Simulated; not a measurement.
**P (bcc type): how the settings move a single-point run**

How sensitive is a single-point run of P (bcc type) to its settings? A reference run comes first, then one run with altered input.

Program: an electronic-structure code. Level of theory: reference: DFT, PBEsol, all-electron LAPW, scalar-relativistic. These are calculated values, not measurements.

1 further run of the same task is left out (set aside as unsound or not needed).

### Step 1. Starting point

It takes space group Im-3m (No. 229, cubic). The conventional cell has a = 2.309 Å, b = 2.309 Å, c = 2.309 Å, α = 90.00°, β = 90.00°, γ = 90.00°. P (site symmetry m-3m) has 8 P at 2.00 Å as nearest neighbours.

Coordinates:

```
CELL_PARAMETERS angstrom
-1.15454 1.15454 1.15454
1.15454 -1.15454 1.15454
1.15454 1.15454 -1.15454
ATOMIC_POSITIONS crystal
P 0.00000 0.00000 0.00000
```

### Step 2. The reference run

Contents of input.yaml:

```yaml
crystal:
  lattice:
    - [-1.1545448884, 1.1545448884, 1.1545448884]
    - [1.1545448884, -1.1545448884, 1.1545448884]
    - [1.1545448884, 1.1545448884, -1.1545448884]
  atoms:
    - { symbol: P, position: [0.0, 0.0, 0.0] }
kpoints:
  mp_grid: { grid: [17, 17, 17] }
  band_path:
    path:
      - [0.0, 0.0, 0.0]
      - [0.5, -0.5, 0.5]
      - [0.0, 0.0, 0.5]
      - [0.0, 0.0, 0.0]
      - [0.25, 0.25, 0.25]
      - [0.5, -0.5, 0.5]
      - [0.25, 0.25, 0.25]
      - [0.0, 0.0, 0.5]
    npoints: 8
scf:
  occupations: { method: fermi_dirac, width: 0.05 }
hamiltonian:
  xc: pbesol
  pseudopotentials: { kind: all_electron, lapw: { basis_error: 0.001 } }
output:
  forces: true
  stress: true
  eigenvalues: true
  populations: true
  dos: { projected: true, de: 0.2, e_range: [-14, 8] }
```

Command:

```console
> dft run input.yaml --threads 1 --pin off --max-ram 2048MiB --backend cpu --events-out ev --progress --plain --runs-dir out
```

The main lines of its log:

```text
[...]
Basis set: ecut = 331.9673530779939 eV, 79 PW (Γ), exchange–correlation at level 2
[...]
k-points: 165 of 4913
[...]
SCF iter   1: F=—  HF=-9287.588899 eV  |F-HF|=—  |Δ(HF+E_count)|=         —  Δρ=3.71e-2  dr2=2.10e-2  ethr=1.62e-4  ⟨swp⟩=3.3  Hψ=13681  notcnv=0
preconditioner: auto → none  [metal: Δε(μ)=0.130 eV  Ē_g=25.719 eV  σ=0.050 eV  W_gap=0.48  n_scr=0 (ndim 8)  ℏωp=33.5 eV  f_vac=0.000  D(μ)=0.32/eV (n_scr^D=0)]
SCF iter   2: F=—  HF=-9287.566243 eV  |F-HF|=—  |Δ(HF+E_count)|=   2.27e-2  Δρ=1.87e-2  dr2=5.61e-3  ethr=1.62e-4  ⟨swp⟩=2.0  Hψ=4899  notcnv=0
[...]
SCF iter   4: F=—  HF=-9287.561602 eV  |F-HF|=—  |Δ(HF+E_count)|=         —  Δρ=1.21e-4  dr2=3.44e-7  ethr=2.37e-7  ⟨swp⟩=2.0  Hψ=4469  notcnv=0
[...]
SCF iter   5: F=-9287.561602 eV  HF=-9287.561602 eV  |F-HF|=3.82e-11  |Δ(HF+E_count)|=   1.65e-7  Δρ=1.23e-6  dr2=2.27e-11  ethr=2.64e-9  ⟨swp⟩=2.0  Hψ=4473  notcnv=0
[...]
SCF converged after 5 iterations
Free energy (F): -9287.561602 eV
[...]
E sigma→0 (E₀):  -9287.560194 eV
[...]
Fermi energy:    32.889698 eV
[...]
  P = ⅓ Tr σ = 442.2133 GPa (4422.133 kbar)
[...]
```

Run time: 7.2 s. Hardware: 1 thread of Arm Neoverse V1, shared host; peak memory 0.25 GiB.

### Step 3. Changing settings: n_extra_bands 2

Edit input.yaml of step 2 so:

```diff
@@ -22,2 +22,3 @@
   occupations: { method: fermi_dirac, width: 0.05 }
+  n_extra_bands: 2
 hamiltonian:
@@ -30,2 +31 @@
   populations: true
-  dos: { projected: true, de: 0.2, e_range: [-14, 8] }
```

Command:

```console
> dft run input.yaml --threads 1 --pin off --max-ram 2048MiB --backend cpu --events-out ev --progress --plain --runs-dir out
```

Output:

```text
P: projections on atomic orbitals take those of the free atom 1s2 2s2 2p6 3s2 3p3, of charge +0.00 (hamiltonian.pseudopotentials.projection_atoms)
LAPW: plane waves up to 9.334 Å⁻¹, error target 1.0e-3 eV per atom; small_component_spin mean_spin; P in spheres of 1.000 Å, 13 of its electrons in bands, Dirac shells []
scf.n_extra_bands = 2 over 7 filled bands (N_el = 13.0): the run solves 9 bands
Engine: dft
Pseudopotentials: kind: all_electron
Pseudopotential: P, LAPW, valence charge 13, Koelling and Harmon's equation, gaussian nucleus
Functional definition: PBEsol
  exchange = pbesol_x
  correlation = pbesol_c
Crystal: 1 atoms, lattice volume = 6.156 Å³
Basis set: ecut = 331.9673530779939 eV, 79 PW (Γ), exchange–correlation at level 2
Bands: 9, of which v1, the nominal top of the filled ones, is band 7 counted from 1 (6 counted from 0)
Symmetry: 48 space group operations
Space group: Im-3m (ITA 229), of the structure as read, at distance tolerance 1.8e-5 Å
k-points: 165 of 4913
Non-local potential: P, projectors of the file, none
Initial density: superposition of atomic densities (chi_scale 0.1, normalization cell)
Initial wavefunctions: plane waves of lowest kinetic energy (no species holds an atomic orbital)
Functional: x = pbesol(κ = 0.804, μ = 0.12345679012345678), c = pbesol(β = 0.046)
iter 1 solved again at ethr=1.63e-4 eV; its pass at ethr=1.00e-1 eV (dr2=2.12e-2 eV) is discarded
SCF iter   1: F=—  HF=-9287.588901 eV  |F-HF|=—  |Δ(HF+E_count)|=         —  Δρ=3.71e-2  dr2=2.10e-2  ethr=1.63e-4  ⟨swp⟩=3.1  Hψ=12888  notcnv=0
preconditioner: auto → none  [metal: Δε(μ)=0.130 eV  Ē_g=20.538 eV  σ=0.050 eV  W_gap=0.48  n_scr=0 (ndim 8)  ℏωp=33.5 eV  f_vac=0.000  D(μ)=0.32/eV (n_scr^D=0)]
SCF iter   2: F=—  HF=-9287.566243 eV  |F-HF|=—  |Δ(HF+E_count)|=   2.27e-2  Δρ=1.87e-2  dr2=5.60e-3  ethr=1.62e-4  ⟨swp⟩=2.0  Hψ=4217  notcnv=0
iter 3 solved again at ethr=2.40e-7 eV; its pass at ethr=4.31e-5 eV (dr2=3.12e-5 eV) is discarded
SCF iter   3: F=—  HF=-9287.561608 eV  |F-HF|=—  |Δ(HF+E_count)|=   4.64e-3  Δρ=1.27e-3  dr2=3.11e-5  ethr=2.40e-7  ⟨swp⟩=2.0  Hψ=7338  notcnv=0
SCF iter   4: F=—  HF=-9287.561602 eV  |F-HF|=—  |Δ(HF+E_count)|=         —  Δρ=1.22e-4  dr2=3.52e-7  ethr=2.39e-7  ⟨swp⟩=2.0  Hψ=4001  notcnv=0
the basis was enlarged: its passes take 109.9 KiB over the memory plan, 1 of 1 planned eigensolver slots
SCF iter   5: F=-9287.561602 eV  HF=-9287.561602 eV  |F-HF|=2.00e-11  |Δ(HF+E_count)|=   1.68e-7  Δρ=1.53e-6  dr2=3.96e-11  ethr=2.71e-9  ⟨swp⟩=2.1  Hψ=4019  notcnv=0
SCF 1 converged in 5 iterations: F = -9287.561602 eV  dr2 = 3.96e-11
NSCF: frozen V_eff on 57 k-points
SCF converged after 5 iterations
Free energy (F): -9287.561602 eV
Harris-Foulkes:  -9287.561602 eV  (|F-HF|=2.00e-11)
Internal energy: -9287.558787 eV  (E = F + TS)
E sigma→0 (E₀):  -9287.560194 eV
Entropy (-TS):   -0.002815 eV (-2.815 meV/atom)
Fermi energy:    32.889699 eV
--- Per-component energies (eV) ---
  E_band       = -686.295769
  E_kinetic    = 9368.717657
  E_xc         = -628.416503
  E_electrostatic = -18027.859941  (all electrons and nuclei)
  E_smearing   = -0.002815  (= −TS)
  E_closure    = 0.000000  (closes the sum)
  E_atoms      = -9287.603935  (free atoms, spherical and without spin; not in F)
  Σ components = -9287.561602   (vs F -9287.561602, Δ=0.00e0)
  Basis errors (estimates in eV, not in F): energy 3.9e-4 per atom: plane waves 3.6e-4 (2.6e-4 summed), levels above the bands 2.9e-68, relativity 1.6e-8, radial functions 2.7e-5, core shells 1.0e-14; eigenvalues (radial functions only) 5.7e-6; not estimated: angular momenta, meshes, grids; target (lapw.basis_error) 1.0e-3; muffin-tin radii P 1.000 Å
--- Forces (eV/Å), atoms counted from 1 ---
  atom   1  P      0.00000000    -0.00000000     0.00000000
  max |Σ_I F_I| component: 1.73e-31 eV/Å
--- Stress (GPa, compression-positive) ---
      442.213251      -0.000000       0.000000
       -0.000000     442.213251      -0.000000
        0.000000      -0.000000     442.213251
  P = ⅓ Tr σ = 442.2133 GPa (4422.133 kbar)
--- Band table (eV; the first three rows and the last of 165) ---
  k-point 0: bands = ["-136.4173", "-87.0701", "-87.0701", "-87.0701", "4.6830", "47.4363", "47.4363", "47.4363", "53.7987"]
  k-point 1: bands = ["-136.4163", "-87.0735", "-87.0714", "-87.0701", "4.8669", "45.9387", "46.8079", "46.8333", "52.1962"]
  k-point 2: bands = ["-136.4137", "-87.0832", "-87.0749", "-87.0700", "5.4171", "42.3250", "45.3558", "45.5913", "50.3622"]
  k-point 164: bands = ["-136.3694", "-87.1457", "-87.1452", "-87.1452", "26.4339", "28.5376", "28.5376", "29.4292", "31.2934"]
--- Löwdin populations: 1 site ---
  site symbol       q [e]
     0      P     14.6448
  spilling = 0.023683 (of n_electrons = 15.000000)
```

Wall time 6.3 s (1 thread of Arm Neoverse V1, shared host); peak memory 0.24 GiB.

Energy and cycle count are those of the reference, so the change (band count) left the result and the number of cycles as they were.

### Step 4. Side by side

| run | ending | energy change | pressure (GPa) | gap (eV) | force (eV/Å) | cycles | time |
| --- | --- | --- | --- | --- | --- | --- | --- |
| reference | converged | 0 | 442.2 | 0.00 | 0.00 | 5 | 7.2 s |
| 1: n_extra_bands 2 | converged | 0.0 meV/atom | 442.2 | 0.00 | 0.00 | 5 | 6.3 s |

Times don't compare one to one where runs were asked for different outputs or read a saved state (see the inputs); cycles may leave out searches for a lower state.

Residual by cycle in the longest SCF loop of each run; runs are numbered as in the table. The quantity is the density residual dr2, in eV.

```
cycle  reference    run 1
    1      0.021    0.021
    2    0.00561   0.0056
    3     3.1e-5   3.1e-5
    4     3.4e-7   3.5e-7
    5    2.3e-11  4.0e-11
```

Energy and cycle count are those of the reference, so the change (band count) left the result and the number of cycles as they were. The structure is not at rest: the sound run finds 442 GPa, so these are no properties of the relaxed crystal. 
